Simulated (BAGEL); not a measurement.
**InNH4 (SMILES [NH2][InH2]): a chain of runs**

We compute a single-point energy (HF/x2c-SVPall), then the energy (NEVPT2(2,2)/x2c-SVPall), then a single-point energy (CASPT2(2,2)/x2c-SVPall) of InNH4. 

The results are computed with BAGEL 1.2.2.

1 further run of the same task is left out (set aside as unsound or not needed).

## Step 1: The structure to begin with

InNH4: 6 atoms, total charge 0, spin state singlet. As SMILES, `[NH2][InH2]`. The N1–H3 distance was set to 1.610 Å, away from the relaxed value. At this shape a bond of the SMILES string is far longer than usual.

Bond lengths: N1–In2 2.007 Å, N1–H4 1.006 Å, In2–H5 1.712 Å, In2–H6 1.712 Å. Angles: N1–In2–H5 115.0°, N1–In2–H6 115.0°, In2–N1–H4 124.3°, H5–In2–H6 130.0°. A long bond or contact: N1–H3 1.610 Å.

## Step 2: The energy at HF/x2c-SVPall (DKH2, density fitting with AutoAux) (run 1)

input.json reads:

```json
{ "bagel" : [

{
  "title" : "molecule",
  "basis" : "x2c-svpall.json",
  "df_basis" : "x2c-svpall-autoaux.json",
  "angstrom" : true,
  "dkh" : true,
  "geometry" : [
    { "atom" : "N", "xyz" : [    0.211257,   -0.765082,   -0.393447 ] },
    { "atom" : "In", "xyz" : [    0.398757,    1.231318,   -0.478347 ] },
    { "atom" : "H", "xyz" : [   -0.598000,   -1.552900,    0.753400 ] },
    { "atom" : "H", "xyz" : [    0.615357,   -1.401882,   -1.059347 ] },
    { "atom" : "H", "xyz" : [    1.315957,    1.815918,   -1.800747 ] },
    { "atom" : "H", "xyz" : [   -0.383943,    2.085718,    0.782053 ] }
  ]
},
{ "title" : "hf" },
{ "title" : "print", "file" : "orbitals.molden", "orbitals" : true }

]}
```

The basis set x2c-SVPall is read from a file made from the Basis Set Exchange's data (not shown).

The run is started by

```sh
$ BAGEL_NUM_THREADS=1 BAGEL input.json > input.out
```

Standard output:

```text
* using 1 threads per process

  ===============================================================
  ===============================================================

  *** Geometry ***

  { "atom" : "N", "xyz" : [      0.399218,     -1.445795,     -0.743507 ] },
  { "atom" : "In", "xyz" : [      0.753542,      2.326854,     -0.903945 ] },
  { "atom" : "H", "xyz" : [     -1.130056,     -2.934556,      1.423720 ] },
  { "atom" : "H", "xyz" : [      1.162856,     -2.649173,     -2.001876 ] },
  { "atom" : "H", "xyz" : [      2.486798,      3.431588,     -3.402919 ] },
  { "atom" : "H", "xyz" : [     -0.725547,      3.941436,      1.477866 ] },

  Number of auxiliary basis functions:      566

  Since a DF basis is specified, we compute 2- and 3-index integrals:
    o Being stored without compression. Storage requirement is 0.022 GB

  Number of basis functions:       70
  Number of electrons      :       60

    * METHOD: MOLECULE                             0.28

  *** RHF ***

  === Nuclear Repulsion ===
   147.7068693669

      * DIIS with orbital gradients will be used.

  === RHF iteration (x2c-svpall.json) ===
      0      -5932.58076100          0.02234415           0.11
      1      -5932.63039731          0.02090259           0.10
      2      -5932.77510909          0.00141768           0.10
      3      -5932.77686352          0.00034254           0.10
      4      -5932.77700434          0.00012305           0.10
      5      -5932.77702716          0.00003557           0.10
      6      -5932.77702924          0.00000883           0.10
      7      -5932.77702935          0.00000289           0.10
      8      -5932.77702936          0.00000195           0.10
      9      -5932.77702936          0.00000036           0.11
     10      -5932.77702936          0.00000010           0.11
     11      -5932.77702936          0.00000004           0.10
     12      -5932.77702936          0.00000002           0.10
     13      -5932.77702936          0.00000001           0.10
    * SCF iteration converged.

    * Permanent dipole moment:
           (   -0.042174,     0.008259,     0.058072) a.u.

    * METHOD: HF                                   1.85

    * METHOD: PRINT                                0.01

  ===============================================================
```

Run time: 2.3 s. Hardware: 1 thread of Arm Neoverse V1, shared host; peak memory 0.14 GiB.

## Step 3: The energy at NEVPT2(2,2)/x2c-SVPall (DKH2, density fitting with AutoAux) (run 2)

Changes to input.json since step 2:

```diff
@@ -17,4 +17,20 @@
 },
-{ "title" : "hf" },
-{ "title" : "print", "file" : "orbitals.molden", "orbitals" : true }
+{
+  "title" : "hf"
+},
+{
+  "title" : "nevpt2",
+  "nstate" : 1,
+  "nact" : 2,
+  "nclosed" : 29,
+  "active" : [27, 32],
+  "maxiter" : 200,
+  "natocc" : true,
+  "ncore" : 19
+},
+{
+  "title" : "print",
+  "file" : "orbitals.molden",
+  "orbitals" : true
+}
```

The basis set x2c-SVPall is read from a file made from the Basis Set Exchange's data (not shown).

The run is started by

```sh
$ BAGEL_NUM_THREADS=1 BAGEL input.json > input.out
```

Standard output:

```text
* using 1 threads per process

  ===============================================================
  ===============================================================

  *** Geometry ***

  { "atom" : "N", "xyz" : [      0.399218,     -1.445795,     -0.743507 ] },
  { "atom" : "In", "xyz" : [      0.753542,      2.326854,     -0.903945 ] },
  { "atom" : "H", "xyz" : [     -1.130056,     -2.934556,      1.423720 ] },
  { "atom" : "H", "xyz" : [      1.162856,     -2.649173,     -2.001876 ] },
  { "atom" : "H", "xyz" : [      2.486798,      3.431588,     -3.402919 ] },
  { "atom" : "H", "xyz" : [     -0.725547,      3.941436,      1.477866 ] },

  Number of auxiliary basis functions:      566

[... 21 lines left out ...]
    * SCF iteration converged.
[... 1 line left out ...]
    * Permanent dipole moment:
[... 28 lines left out ...]
    * Second-order optimization converged. *

     guess   0:   closed 1.                   open ..

  === FCI iteration ===

      0  0     -5932.77495276     9.11e-02      0.00
      1  0     -5932.82168381     4.71e-03      0.00
      2  0 *   -5932.82184799     1.03e-15      0.00

     * ci vector, state   0, <S^2> = 0.0000
       2.     0.9683852791
       .2    -0.2494593177

  === DF-NEVPT2 calculation ===

    * 3-index integral transformation done
    * assembly done

      NEVPT2 correlation energy:   -0.2676759762      0.07

          (+0)     -0.1806610882
          (+0)'    -0.0438148295
          (+1)     -0.0077067275
          (+1)'    -0.0000355706
          (+2)     -0.0005203806
          (-1)     -0.0308737581
          (-1)'    -0.0001443227
          (-2)     -0.0039192989

      NEVPT2 total energy:       -5933.0895239644

    * METHOD: NEVPT2                               6.10

    * METHOD: PRINT                                0.01

  ===============================================================
```

It took 8.4 s on 1 thread of Arm Neoverse V1, shared host; peak memory 0.14 GiB.

## Step 4: A single-point energy at CASPT2(2,2)/x2c-SVPall (DKH2, density fitting with AutoAux) (run 3)

job.json reads:

```json
{ "bagel" : [

{
  "title" : "molecule",
  "basis" : "x2c-svpall.json",
  "df_basis" : "x2c-svpall-autoaux.json",
  "angstrom" : true,
  "dkh" : true,
  "geometry" : [
    { "atom" : "N", "xyz" : [    0.211257,   -0.765082,   -0.393447 ] },
    { "atom" : "In", "xyz" : [    0.398757,    1.231318,   -0.478347 ] },
    { "atom" : "H", "xyz" : [   -0.598000,   -1.552900,    0.753400 ] },
    { "atom" : "H", "xyz" : [    0.615357,   -1.401882,   -1.059347 ] },
    { "atom" : "H", "xyz" : [    1.315957,    1.815918,   -1.800747 ] },
    { "atom" : "H", "xyz" : [   -0.383943,    2.085718,    0.782053 ] }
  ]
},
{
  "title" : "hf"
},
{
  "title" : "casscf",
  "nstate" : 1,
  "nact" : 2,
  "nclosed" : 29,
  "active" : [27, 32],
  "maxiter" : 200,
  "natocc" : true
},
{
  "title" : "print",
  "file" : "orbitals.molden",
  "orbitals" : true
},
{
  "title" : "smith",
  "method" : "caspt2",
  "ms" : true,
  "xms" : true,
  "sssr" : true,
  "shift" : 0.2,
  "shift_imag" : true,
  "ncore" : 19
}

]}
```

The basis set x2c-SVPall is read from a file made from the Basis Set Exchange's data (not shown).

The run is started by

```sh
$ BAGEL_NUM_THREADS=1 BAGEL job.json > job.out
```

Standard output:

```text
* using 1 threads per process

  ===============================================================
  ===============================================================

  *** Geometry ***

  { "atom" : "N", "xyz" : [      0.399218,     -1.445795,     -0.743507 ] },
  { "atom" : "In", "xyz" : [      0.753542,      2.326854,     -0.903945 ] },
  { "atom" : "H", "xyz" : [     -1.130056,     -2.934556,      1.423720 ] },
  { "atom" : "H", "xyz" : [      1.162856,     -2.649173,     -2.001876 ] },
  { "atom" : "H", "xyz" : [      2.486798,      3.431588,     -3.402919 ] },
  { "atom" : "H", "xyz" : [     -0.725547,      3.941436,      1.477866 ] },

  Number of auxiliary basis functions:      566

[... 21 lines left out ...]
    * SCF iteration converged.
[... 1 line left out ...]
    * Permanent dipole moment:
[... 27 lines left out ...]
    * Second-order optimization converged. *
[... 9 lines left out ...]
     * ci vector, state   0, <S^2> = 0.0000
[... 16 lines left out ...]
    * Zeroth order energy : state  0       -0.7941062319
[... 4 lines left out ...]
       #      aibj      arbs      arbi      airj      risj      airs      arst      rist         Etot      error   time
[... 2 lines left out ...]
       0  -0.17931  -0.00474  -0.03184  -0.00802  -0.00073  -0.02116  -0.00000  -0.00000   -0.2457919  0.0015731   0.03
       1  -0.17942  -0.00476  -0.03195  -0.00810  -0.00076  -0.02147  -0.00000  -0.00000   -0.2464668  0.0002197   0.02
       2  -0.17943  -0.00476  -0.03194  -0.00810  -0.00077  -0.02148  -0.00000  -0.00000   -0.2464830  0.0000424   0.02
       3  -0.17943  -0.00476  -0.03194  -0.00809  -0.00077  -0.02149  -0.00000  -0.00000   -0.2464835  0.0000073   0.02
       4  -0.17943  -0.00476  -0.03194  -0.00809  -0.00077  -0.02149   0.00000  -0.00000   -0.2464836  0.0000014   0.03
       5  -0.17943  -0.00476  -0.03194  -0.00809  -0.00077  -0.02149   0.00000   0.00000   -0.2464836  0.0000003   0.03

      ------------------------------------------------------------------------------------------------------------------

    * CASPT2 energy : state  0    -5933.0701213398
        w/o shift correction      -5933.0683315488
        reference weight              0.9139695765

    * METHOD: SMITH                                0.35

  ===============================================================
```

Run time: 8.7 s. Hardware: 1 thread of Arm Neoverse V1, shared host; peak memory 0.14 GiB.

## Step 5: What came out

| quantity | value |
| --- | --- |
| run 1, HF/x2c-SVPall: total energy | -5932.77703 Eh |
| run 1, HF/x2c-SVPall: dipole moment | 0.18 D |
| run 1, HF/x2c-SVPall: HOMO energy | -10.23 eV |
| run 1, HF/x2c-SVPall: LUMO energy | 1.64 eV |
| run 1, HF/x2c-SVPall: HOMO–LUMO gap | 11.87 eV |
| run 2, NEVPT2(2,2)/x2c-SVPall: total energy | -5933.08952 Eh |
| run 3, CASPT2(2,2)/x2c-SVPall: total energy | -5933.07012 Eh |
